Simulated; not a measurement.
# GaP (oS24): the structure under pressure, part 2 of 3

Aim: for GaP (oS24), follow the structure under pressure.

DFT PBE, scalar-relativistic, plane waves, PAW. The steps go on from the part before.

## (3) Cell and atoms relaxed at 42.7 GPa

It takes the final geometry of step 2.

File input.yaml:

```yaml
crystal:
  lattice:
    - [2.3629768558, -2.5005354203, 0.0]
    - [2.3629768558, 2.5005354203, 0.0]
    - [0.0, 0.0, 13.6362026108]
  atoms:
    - { symbol: Ga, position: [0.8998530497, 0.1001469503, 0.5910603439] }
    - { symbol: Ga, position: [0.1001469503, 0.8998530497, 0.4089396561] }
    - { symbol: Ga, position: [0.1001469503, 0.8998530497, 0.0910603439] }
    - { symbol: Ga, position: [0.8998530497, 0.1001469503, 0.9089396561] }
    - { symbol: Ga, position: [0.4179419895, 0.5820580105, 0.25] }
    - { symbol: Ga, position: [0.5820580105, 0.4179419895, 0.75] }
    - { symbol: P, position: [0.6036201987, 0.3963798013, 0.0714938198] }
    - { symbol: P, position: [0.3963798013, 0.6036201987, 0.9285061802] }
    - { symbol: P, position: [0.3963798013, 0.6036201987, 0.5714938198] }
    - { symbol: P, position: [0.6036201987, 0.3963798013, 0.4285061802] }
    - { symbol: P, position: [0.8951752662, 0.1048247338, 0.25] }
    - { symbol: P, position: [0.1048247338, 0.8951752662, 0.75] }
scf:
  occupations: { method: gaussian, width: 0.1 }
output:
  forces: true
  stress: true
  eigenvalues: true
hamiltonian:
  xc: pbe
basis:
  ecutwfc: 500
kpoints:
  mp_grid: { grid: [12, 12, 4] }
relax:
  f_tol: 0.005
  max_steps: 60
  cell: { stress_tol: 0.05, p_target: 42.7 }
```

Command:

```console
$ dft run input.yaml --threads 4 --pin off --max-ram 10240MiB --backend cpu --events-out ev --progress --plain --runs-dir out
```

Log:

```text
Warning: RAYON_NUM_THREADS=4 ignored (pool sized by the plan → 4); use --threads N
Engine: dft, x86_64-unknown-linux-gnu
Pseudopotentials: kind: paw
Pseudopotential: Ga, paw, valence charge 13, recommended cutoff 420 eV (normal), Ga.paw
Pseudopotential: P, paw, valence charge 5, recommended cutoff 420 eV (normal), P.paw
Functional definition: PBE
  parameter kappa = 0.804
  parameter beta = 0.06672455060314922
  exchange = pbe_x(kappa = kappa, mu = beta*pi^2/3)
  correlation = pbe_c(beta = beta)
Crystal: 12 atoms, lattice volume = 161.145 Å³
Basis set: ecut = 500 eV, 4109 PW (Γ), exchange–correlation on 54×54×200 points (8 copies of the dense FFT grid, shifted against one another)
Bands: 66, of which v1, the nominal top of the filled ones, is band 54 counted from 1 (53 counted from 0)
Symmetry: 8 space group operations
Space group: Cmcm (ITA 63), of the structure as read, at distance tolerance 5.4e-5 Å
k-points: 129 of 576
Non-local potential: Ga, projectors of the file, l = 0: 2, l = 1: 2, l = 2: 3, l = 3: 1
Non-local potential: P, projectors of the file, l = 0: 2, l = 1: 2, l = 2: 2
PAW form: soft (Blöchl's): semilocal exchange-correlation on the pseudo side does not see the compensation charge
PAW one-centre angular grid: Ga, 590 points (default); XC on 64 Gauss nodes
PAW one-centre angular grid: P, 110 points (default); XC on 64 Gauss nodes
Initial density: superposition of atomic densities (neutral atoms: chi_scale 0, normalization atom), corrected by the library's trained network
Initial wavefunctions: pseudopotential atomic-orbital guess
Functional: x = pbe(κ = 0.804, μ = 0.2195149727645171), c = pbe(β = 0.06672455060314922)
SCF iter   1: F=—  HF=-27229.008532 eV  |F-HF|=—  |Δ(HF+E_count)|=         —  Δρ=2.59e-3  dr2=8.48e-3  ethr=1.77e-3  ⟨swp⟩=7.5  Hψ=34621  notcnv=0  defer=47
preconditioner: auto → Kerker (q_TF=auto, 2.552 Å⁻¹)  [metal: Δε(μ)=0.014 eV  Ē_g=14.337 eV  σ=0.100 eV  W_gap=0.08  n_scr=40 (ndim 8)  ℏωp=30.4 eV  f_vac=0.000  D(μ)=3.45/eV (n_scr^D=20)]
SCF iter   2: F=—  HF=-27229.008267 eV  |F-HF|=—  |Δ(HF+E_count)|=   2.65e-4  Δρ=1.62e-3  dr2=3.82e-3  ethr=7.85e-6  ⟨swp⟩=2.0  Hψ=16144  notcnv=0  defer=70
SCF iter   3: F=—  HF=-27229.007626 eV  |F-HF|=—  |Δ(HF+E_count)|=   6.41e-4  Δρ=4.26e-4  dr2=2.36e-4  ethr=3.54e-6  ⟨swp⟩=2.0  Hψ=14559  notcnv=0  defer=70
SCF iter   4: F=—  HF=-27229.007390 eV  |F-HF|=—  |Δ(HF+E_count)|=   2.35e-4  Δρ=1.84e-4  dr2=5.30e-5  ethr=2.18e-7  ⟨swp⟩=2.0  Hψ=14906  notcnv=0  defer=70
SCF iter   5: F=—  HF=-27229.007388 eV  |F-HF|=—  |Δ(HF+E_count)|=   2.64e-6  Δρ=8.34e-5  dr2=1.33e-5  ethr=4.91e-8  ⟨swp⟩=2.7  Hψ=15163  notcnv=0  defer=70
SCF iter   6: F=—  HF=-27229.007386 eV  |F-HF|=—  |Δ(HF+E_count)|=   1.37e-6  Δρ=9.03e-6  dr2=1.64e-7  ethr=1.23e-8  ⟨swp⟩=2.0  Hψ=9921  notcnv=0  defer=70
SCF iter   7: F=-27229.007386 eV  HF=-27229.007386 eV  |F-HF|=6.03e-9  |Δ(HF+E_count)|=   2.24e-8  Δρ=2.57e-6  dr2=1.42e-8  ethr=9.26e-11  ⟨swp⟩=9.3  Hψ=36836  notcnv=0
SCF 1 converged in 7 iterations: F = -27229.007386 eV  dr2 = 1.42e-8
relax step   1: F+E_penalty+E_count = -27229.00738644 eV  Δ(F+E_penalty+E_count) = +0.000e0 eV  max|allowed force component| = 1.881e-3 eV/Å  Δτ_max = 0.0000 Å  P = +30.705 GPa  Ω = 161.145 Å³  (7 SCF iters, dr2 threshold 1.00e-7 eV, accepted)
Crystal: 12 atoms, lattice volume = 151.185 Å³
Basis set: ecut = 500 eV, 3813 PW (Γ), exchange–correlation on 54×54×200 points (8 copies of the dense FFT grid, shifted against one another)
Initial density: handed on by an earlier stage of this run
Initial wavefunctions: those handed on with the density
iter 1 solved again at ethr=1.39e-5 eV; its pass at ethr=3.10e-3 eV (dr2=1.50e-2 eV) is discarded
SCF iter   1: F=—  HF=-27226.690491 eV  |F-HF|=—  |Δ(HF+E_count)|=         —  Δρ=3.89e-3  dr2=1.57e-2  ethr=1.39e-5  ⟨swp⟩=2.6  Hψ=45153  notcnv=0
preconditioner: auto → Kerker (q_TF=auto, 2.580 Å⁻¹)  [metal: Δε(μ)=0.008 eV  Ē_g=14.589 eV  σ=0.100 eV  W_gap=0.04  n_scr=40 (ndim 8)  ℏωp=31.4 eV  f_vac=0.000  D(μ)=3.41/eV (n_scr^D=20)]
SCF iter   2: F=—  HF=-27226.687975 eV  |F-HF|=—  |Δ(HF+E_count)|=   2.52e-3  Δρ=2.25e-3  dr2=5.21e-3  ethr=1.39e-5  ⟨swp⟩=1.0  Hψ=8536  notcnv=0
SCF iter   3: F=—  HF=-27226.687329 eV  |F-HF|=—  |Δ(HF+E_count)|=   6.46e-4  Δρ=4.77e-4  dr2=2.34e-4  ethr=4.82e-6  ⟨swp⟩=2.0  Hψ=15404  notcnv=0
SCF iter   4: F=—  HF=-27226.687129 eV  |F-HF|=—  |Δ(HF+E_count)|=   1.99e-4  Δρ=2.37e-4  dr2=4.35e-5  ethr=2.17e-7  ⟨swp⟩=2.0  Hψ=15510  notcnv=0
SCF iter   5: F=—  HF=-27226.687148 eV  |F-HF|=—  |Δ(HF+E_count)|=   1.86e-5  Δρ=4.59e-5  dr2=2.41e-6  ethr=4.03e-8  ⟨swp⟩=2.0  Hψ=15480  notcnv=0
SCF iter   6: F=-27226.687147 eV  HF=-27226.687148 eV  |F-HF|=6.64e-8  |Δ(HF+E_count)|=   2.33e-7  Δρ=9.14e-6  dr2=1.60e-7  ethr=1.11e-9  ⟨swp⟩=6.1  Hψ=36754  notcnv=0
SCF 2 converged in 6 iterations: F = -27226.687147 eV  dr2 = 1.60e-7
relax step   2: F+E_penalty+E_count = -27226.68714748 eV  Δ(F+E_penalty+E_count) = +2.320e0 eV  max|allowed force component| = 8.436e-2 eV/Å  Δτ_max = 0.0353 Å  P = +44.881 GPa  Ω = 151.185 Å³  energy of the carried Pulay correction = +1.497e-3 eV  (6 SCF iters, dr2 threshold 1.20e-6 eV, accepted)
Crystal: 12 atoms, lattice volume = 152.451 Å³
Basis set: ecut = 500 eV, 3857 PW (Γ), exchange–correlation on 54×54×200 points (8 copies of the dense FFT grid, shifted against one another)
iter 1 solved again at ethr=5.29e-7 eV; its pass at ethr=3.10e-3 eV (dr2=5.72e-4 eV) is discarded
SCF iter   1: F=—  HF=-27227.037535 eV  |F-HF|=—  |Δ(HF+E_count)|=         —  Δρ=5.70e-4  dr2=4.98e-4  ethr=5.29e-7  ⟨swp⟩=2.4  Hψ=37629  notcnv=0
preconditioner: auto → Kerker (q_TF=auto, 2.576 Å⁻¹)  [metal: Δε(μ)=0.008 eV  Ē_g=14.596 eV  σ=0.100 eV  W_gap=0.05  n_scr=40 (ndim 8)  ℏωp=31.3 eV  f_vac=0.000  D(μ)=3.39/eV (n_scr^D=20)]
SCF iter   2: F=—  HF=-27227.037440 eV  |F-HF|=—  |Δ(HF+E_count)|=   9.46e-5  Δρ=3.35e-4  dr2=1.72e-4  ethr=4.61e-7  ⟨swp⟩=1.0  Hψ=8514  notcnv=0
SCF iter   3: F=—  HF=-27227.037398 eV  |F-HF|=—  |Δ(HF+E_count)|=   4.21e-5  Δρ=6.24e-5  dr2=4.08e-6  ethr=1.59e-7  ⟨swp⟩=3.0  Hψ=15728  notcnv=0
SCF iter   4: F=—  HF=-27227.037395 eV  |F-HF|=—  |Δ(HF+E_count)|=   2.75e-6  Δρ=3.82e-5  dr2=1.23e-6  ethr=1.11e-9  ⟨swp⟩=7.2  Hψ=40534  notcnv=0
SCF iter   5: F=-27227.037396 eV  HF=-27227.037396 eV  |F-HF|=6.33e-9  |Δ(HF+E_count)|=   2.03e-7  Δρ=9.96e-6  dr2=1.19e-7  ethr=1.11e-9  ⟨swp⟩=4.0  Hψ=30135  notcnv=0
SCF 3 converged in 5 iterations: F = -27227.037396 eV  dr2 = 1.19e-7
relax step   3: F+E_penalty+E_count = -27227.03739569 eV  Δ(F+E_penalty+E_count) = -3.502e-1 eV  max|allowed force component| = 5.984e-2 eV/Å  Δτ_max = 0.0027 Å  P = +42.699 GPa  Ω = 152.451 Å³  energy of the carried Pulay correction = +1.301e-3 eV  (5 SCF iters, dr2 threshold 1.20e-6 eV, accepted)
[... 11 lines left out ...]
relax step   4: F+E_penalty+E_count = -27226.94603522 eV  Δ(F+E_penalty+E_count) = +9.136e-2 eV  max|allowed force component| = 6.786e-2 eV/Å  Δτ_max = 0.0323 Å  P = +42.729 GPa  Ω = 152.093 Å³  energy of the carried Pulay correction = +1.353e-3 eV  (6 SCF iters, dr2 threshold 9.58e-7 eV, accepted)
[... 11 lines left out ...]
relax step   5: F+E_penalty+E_count = -27226.98427007 eV  Δ(F+E_penalty+E_count) = -3.823e-2 eV  max|allowed force component| = 3.653e-2 eV/Å  Δτ_max = 0.0171 Å  P = +42.678 GPa  Ω = 152.226 Å³  energy of the carried Pulay correction = +1.335e-3 eV  (6 SCF iters, dr2 threshold 5.34e-7 eV, accepted)
[... 9 lines left out ...]
relax step   6: F+E_penalty+E_count = -27226.97831004 eV  Δ(F+E_penalty+E_count) = +5.960e-3 eV  max|allowed force component| = 2.432e-3 eV/Å  Δτ_max = 0.0030 Å  P = +42.697 GPa  Ω = 152.202 Å³  energy of the carried Pulay correction = +1.338e-3 eV  (5 SCF iters, dr2 threshold 1.13e-7 eV, accepted)
Basis set: ecut = 500 eV, 3845 PW (Γ), exchange–correlation on 50×50×200 points (8 copies of the dense FFT grid, shifted against one another)
Initial wavefunctions: pseudopotential atomic-orbital guess (no wavefunctions were taken with the density)
iter 1 solved again at ethr=1.99e-7 eV; its pass at ethr=3.10e-3 eV (dr2=2.15e-4 eV) is discarded
SCF iter   1: F=—  HF=-27226.977194 eV  |F-HF|=—  |Δ(HF+E_count)|=         —  Δρ=5.03e-5  dr2=1.16e-6  ethr=1.99e-7  ⟨swp⟩=3.0  Hψ=58296  notcnv=0
preconditioner: auto → Kerker (q_TF=auto, 2.577 Å⁻¹)  [metal: Δε(μ)=0.009 eV  Ē_g=14.597 eV  σ=0.100 eV  W_gap=0.05  n_scr=40 (ndim 8)  ℏωp=31.3 eV  f_vac=0.000  D(μ)=2.96/eV (n_scr^D=10)]
SCF iter   2: F=—  HF=-27226.977200 eV  |F-HF|=—  |Δ(HF+E_count)|=   6.08e-6  Δρ=4.26e-5  dr2=1.14e-6  ethr=1.07e-9  ⟨swp⟩=2.0  Hψ=13931  notcnv=0
SCF iter   3: F=—  HF=-27226.977200 eV  |F-HF|=—  |Δ(HF+E_count)|=   2.08e-7  Δρ=6.57e-6  dr2=2.86e-8  ethr=1.05e-9  ⟨swp⟩=2.1  Hψ=14727  notcnv=0
SCF iter   4: F=—  HF=-27226.977200 eV  |F-HF|=—  |Δ(HF+E_count)|=   1.36e-7  Δρ=2.17e-6  dr2=5.90e-9  ethr=2.65e-11  ⟨swp⟩=2.0  Hψ=15508  notcnv=0
SCF iter   5: F=—  HF=-27226.977200 eV  |F-HF|=—  |Δ(HF+E_count)|=   1.32e-8  Δρ=4.48e-7  dr2=4.29e-10  ethr=5.46e-12  ⟨swp⟩=2.0  Hψ=15504  notcnv=0
SCF iter   6: F=-27226.977200 eV  HF=-27226.977200 eV  |F-HF|=3.64e-11  |Δ(HF+E_count)|=  7.28e-12  Δρ=1.03e-7  dr2=4.85e-11  ethr=1.00e-12  ⟨swp⟩=4.7  Hψ=31489  notcnv=0
SCF 7 converged in 6 iterations: F = -27226.977200 eV  dr2 = 4.85e-11
relax step   7: F+E_penalty+E_count = -27226.97719980 eV  Δ(F+E_penalty+E_count) = +1.110e-3 eV  max|allowed force component| = 2.487e-3 eV/Å  Δτ_max = 0.0000 Å  P = +42.689 GPa  Ω = 152.202 Å³  stress off target by 3.51e-2 GPa  SCF on the basis re-selected at this cell (its energy is not comparable with the rows above)  (6 SCF iters)
basis re-selected at this cell: Δ(F+E_penalty+E_count) = +1.110e-3 eV, ΔP = -0.008 GPa vs the last step (what re-selecting the basis moved, of the pressure what is left beyond the Pulay correction that the steps carried, after the strain that the cell walked since its last selection, with what the two solves' SCF thresholds leave and, on support functions, any second-order correction that the steps lacked; it is no measure of the basis error at this ecutwfc). The dense FFT grid was sized anew with the basis: this SCF ran on 25×25×100 points, the steps before it on 27×27×100, so part of this shift can come from that change (see relax.cell in the input reference). This SCF's stress stands 3.51e-2 GPa from its target on what of the cell is left free (relax.cell.stress_tol is 5.00e-2 GPa) and its largest allowed force component is 2.49e-3 eV/Å (relax.f_tol is 5.00e-3 eV/Å): within both
SCF converged after 6 iterations
Free energy (F): -27226.977200 eV
Harris-Foulkes:  -27226.977200 eV  (|F-HF|=3.64e-11)
Internal energy: -27226.962395 eV  (E = F + TS)
E sigma→0 (E₀):  -27226.969797 eV
Entropy (-TS):   -0.014805 eV (-1.234 meV/atom)
Fermi energy:    14.850336 eV
--- Per-component energies (eV) ---
  E_band       = 341.365771
  E_kinetic    = 1176.318435
  E_local      = -10590.099354  (includes V_loc(G=0)·N_el)
  E_nonlocal   = 2753.855905
  E_hartree    = 5125.693935
  E_xc         = -813.903600
  E_vxc        = -753.183877  (∫ρ·V_xc dr)
  E_paw        = -15341.097278  (= ΣΔE_a)
  E_vpaw       = -2496.913029  (= ΣTr[D̂ρ^β])
  E_aug_tail   = -0.000236  (compensation charges beyond the density's cutoff)
  E_ewald      = -9537.730202
  E_smearing   = -0.014805  (= −TS)
  E_closure    = -0.000000  (closes the sum)
  Σ components = -27226.977200   (vs F -27226.977200, Δ=0.00e0)
--- Forces (eV/Å), atoms counted from 1 ---
  atom   1  Ga    -0.00000000     0.00084972    -0.00248685
  atom   2  Ga     0.00000000    -0.00084972     0.00248685
  atom   3  Ga     0.00000000    -0.00084972    -0.00248685
  atom   4  Ga     0.00000000     0.00084972     0.00248685
  atom   5  Ga     0.00000000     0.00079669     0.00000000
  atom   6  Ga     0.00000000    -0.00079669     0.00000000
  atom   7  P     -0.00000000     0.00209258    -0.00167414
  atom   8  P     -0.00000000    -0.00209258     0.00167414
  atom   9  P      0.00000000    -0.00209258    -0.00167414
  atom  10  P     -0.00000000     0.00209258     0.00167414
  atom  11  P      0.00000000     0.00137624     0.00000000
  atom  12  P      0.00000000    -0.00137624     0.00000000
  max |Σ_I F_I| component: 8.67e-18 eV/Å
--- Stress (GPa, compression-positive) ---
       42.664868       0.000000       0.000000
        0.000000      42.698568       0.000000
        0.000000       0.000000      42.704314
  P = ⅓ Tr σ = 42.6892 GPa (426.892 kbar)
--- Band table (eV; the first three rows and the last of 129) ---
  k-point 0: bands = ["-1.9640", "-1.5443", "-1.2245", "-1.1451", "-1.0128", "-0.9913", "-0.9066", "-0.8603", "-0.8444", "-0.8392", "-0.8164", "-0.8103", "-0.7932", "-0.7670", "-0.7368", "-0.7333", "-0.7277", "-0.7255", "-0.7172", "-0.7159", "-0.6895", "-0.6678", "-0.6634", "-0.6173", "-0.6149", "-0.6044", "-0.5840", "-0.5816", "-0.5659", "-0.5591", "-0.5471", "-0.4911", "-0.4544", "1.3527", "1.9757", "5.2285", "6.1918", "10.0731", "10.1344", "10.4577", "10.4681", "10.6423", "10.8852", "11.0025", "11.0521", "11.1878", "11.3336", "11.4461", "11.8542", "11.8910", "11.9049", "13.8864", "14.0722", "14.1336", "14.6965", "14.9374", "17.1747", "17.2432", "17.3590", "17.5250", "17.7593", "18.0122", "18.1440", "18.5758", "19.1018", "20.0609"]
  k-point 1: bands = ["-1.9212", "-1.6378", "-1.2045", "-1.1539", "-1.0181", "-1.0130", "-0.8995", "-0.8616", "-0.8375", "-0.8257", "-0.8229", "-0.8068", "-0.7918", "-0.7632", "-0.7486", "-0.7337", "-0.7335", "-0.7325", "-0.7207", "-0.7183", "-0.6848", "-0.6608", "-0.6542", "-0.6273", "-0.6153", "-0.6074", "-0.5899", "-0.5855", "-0.5614", "-0.5571", "-0.5488", "-0.4996", "-0.2344", "0.8507", "2.5794", "4.4902", "6.9979", "9.3971", "10.1738", "10.2442", "10.4558", "10.5185", "10.9130", "11.1076", "11.1108", "11.1209", "11.5384", "11.8014", "11.8963", "11.9123", "12.1789", "13.5040", "13.6827", "14.2174", "14.8898", "15.4113", "16.5236", "17.1734", "17.4551", "17.6584", "17.7845", "17.9982", "18.4372", "18.8382", "18.8487", "19.7484"]
  k-point 2: bands = ["-1.8006", "-1.8006", "-1.1758", "-1.1758", "-1.0245", "-1.0245", "-0.8794", "-0.8794", "-0.8319", "-0.8319", "-0.7983", "-0.7983", "-0.7862", "-0.7862", "-0.7486", "-0.7486", "-0.7339", "-0.7339", "-0.7203", "-0.7203", "-0.6706", "-0.6706", "-0.6446", "-0.6446", "-0.6054", "-0.6054", "-0.5957", "-0.5957", "-0.5539", "-0.5539", "-0.5237", "-0.5237", "0.2408", "0.2408", "3.4966", "3.4966", "8.1881", "8.1881", "10.2823", "10.2823", "10.3553", "10.3553", "10.9925", "10.9925", "11.2072", "11.2072", "11.6843", "11.6843", "11.9076", "11.9076", "13.2408", "13.2408", "13.4390", "13.4390", "15.6185", "15.6185", "16.5478", "16.5478", "17.2209", "17.2209", "18.2692", "18.2692", "18.8629", "18.8629", "19.1266", "19.1266"]
  k-point 128: bands = ["-1.3653", "-1.3653", "-1.1708", "-1.1708", "-1.0988", "-1.0988", "-0.9690", "-0.9690", "-0.8344", "-0.8344", "-0.8342", "-0.8342", "-0.7662", "-0.7662", "-0.7040", "-0.7040", "-0.6805", "-0.6805", "-0.5915", "-0.5915", "-0.5910", "-0.5910", "-0.5765", "-0.5765", "-0.5509", "-0.5509", "-0.5207", "-0.5207", "-0.5118", "-0.5118", "2.9761", "2.9761", "4.0176", "4.0176", "4.9023", "4.9023", "6.4068", "6.4068", "6.5187", "6.5187", "6.9538", "6.9538", "7.2222", "7.2222", "8.0788", "8.0788", "9.2215", "9.2215", "9.9189", "9.9189", "10.2456", "10.2456", "10.7622", "10.7622", "13.7422", "13.7422", "15.1385", "15.1385", "15.2688", "15.2688", "17.9418", "17.9418", "19.4966", "19.4966", "21.2102", "21.2102"]
--- Relaxed structure (6 steps of the walk, 6 accepted, 1 SCFs on fresh bases) ---
  F+E_penalty+E_count = -27226.97719980 eV   max|allowed force component| = 2.487e-3 eV/Å   (the final SCF, on the basis selected at the relaxed cell)
  cell:  # Å, volume = 152.2020 Å³
    - [2.3214965675140355, -2.4762881852734178, 0.0]
    - [2.3214965675140355, 2.4762881852734178, 0.0]
    - [0.0, 0.0, 13.23796115924899]
  atoms:
    - { symbol: Ga, position: [0.8934531026348952, 0.10654689736510503, 0.5906771615061772] }
    - { symbol: Ga, position: [0.10654689736510503, 0.8934531026348952, 0.4093228384938227] }
    - { symbol: Ga, position: [0.10654689736510503, 0.8934531026348952, 0.0906771615061773] }
    - { symbol: Ga, position: [0.8934531026348952, 0.10654689736510503, 0.9093228384938229] }
    - { symbol: Ga, position: [0.4102333641168009, 0.589766635883199, 0.25] }
    - { symbol: Ga, position: [0.589766635883199, 0.4102333641168009, 0.7500000000000001] }
    - { symbol: P, position: [0.6102793427790778, 0.3897206572209224, 0.07234889277360208] }
    - { symbol: P, position: [0.3897206572209224, 0.6102793427790778, 0.927651107226398] }
    - { symbol: P, position: [0.3897206572209224, 0.6102793427790778, 0.5723488927736021] }
    - { symbol: P, position: [0.6102793427790778, 0.3897206572209224, 0.427651107226398] }
    - { symbol: P, position: [0.8860058866597182, 0.11399411334028203, 0.25] }
    - { symbol: P, position: [0.11399411334028203, 0.8860058866597182, 0.7500000000000001] }
```

Run time: 4.8 min. Hardware: 4 threads of Intel Xeon at 2.70GHz, shared host; peak memory 1.5 GiB.

The steps of the relaxation:

```
step  energy from step 1 (eV/cell)  largest force component (eV/Å)  pressure (GPa)  volume (Å³)
   1                        0.0000                          0.0019           30.71       161.14
   2                        2.3202                          0.0844           44.88       151.19
   3                        1.9700                          0.0598           42.70       152.45
   4                        2.0614                          0.0679           42.73       152.09
   5                        2.0231                          0.0365           42.68       152.23
   6                        2.0291                          0.0024           42.70       152.20
   7                        2.0302                          0.0025           42.69       152.20
```

Step 1 is the start. Step 7 repeats the geometry before it on a plane-wave basis chosen anew for that cell, so its energy need not be comparable with the rows above.

Lengths and angles in the start's conventional setting:

«Before» is this run's own start.

|  | before | after | change |
| --- | --- | --- | --- |
| a (Å) | 4.726 | 4.643 | -1.8 % |
| b (Å) | 5.001 | 4.953 | -1.0 % |
| c (Å) | 13.636 | 13.238 | -2.9 % |
| volume (Å³/atom) | 13.43 | 12.68 | -5.5 % |
| shortest distance (Å) | 2.208 | 2.205 | -0.1 % |
| space group (0.01 Å) | Cmcm | Cmcm | same |

The run keeps the 8 symmetry operations of the start, so it could not have lowered the symmetry.

[end of part 2 of 3]
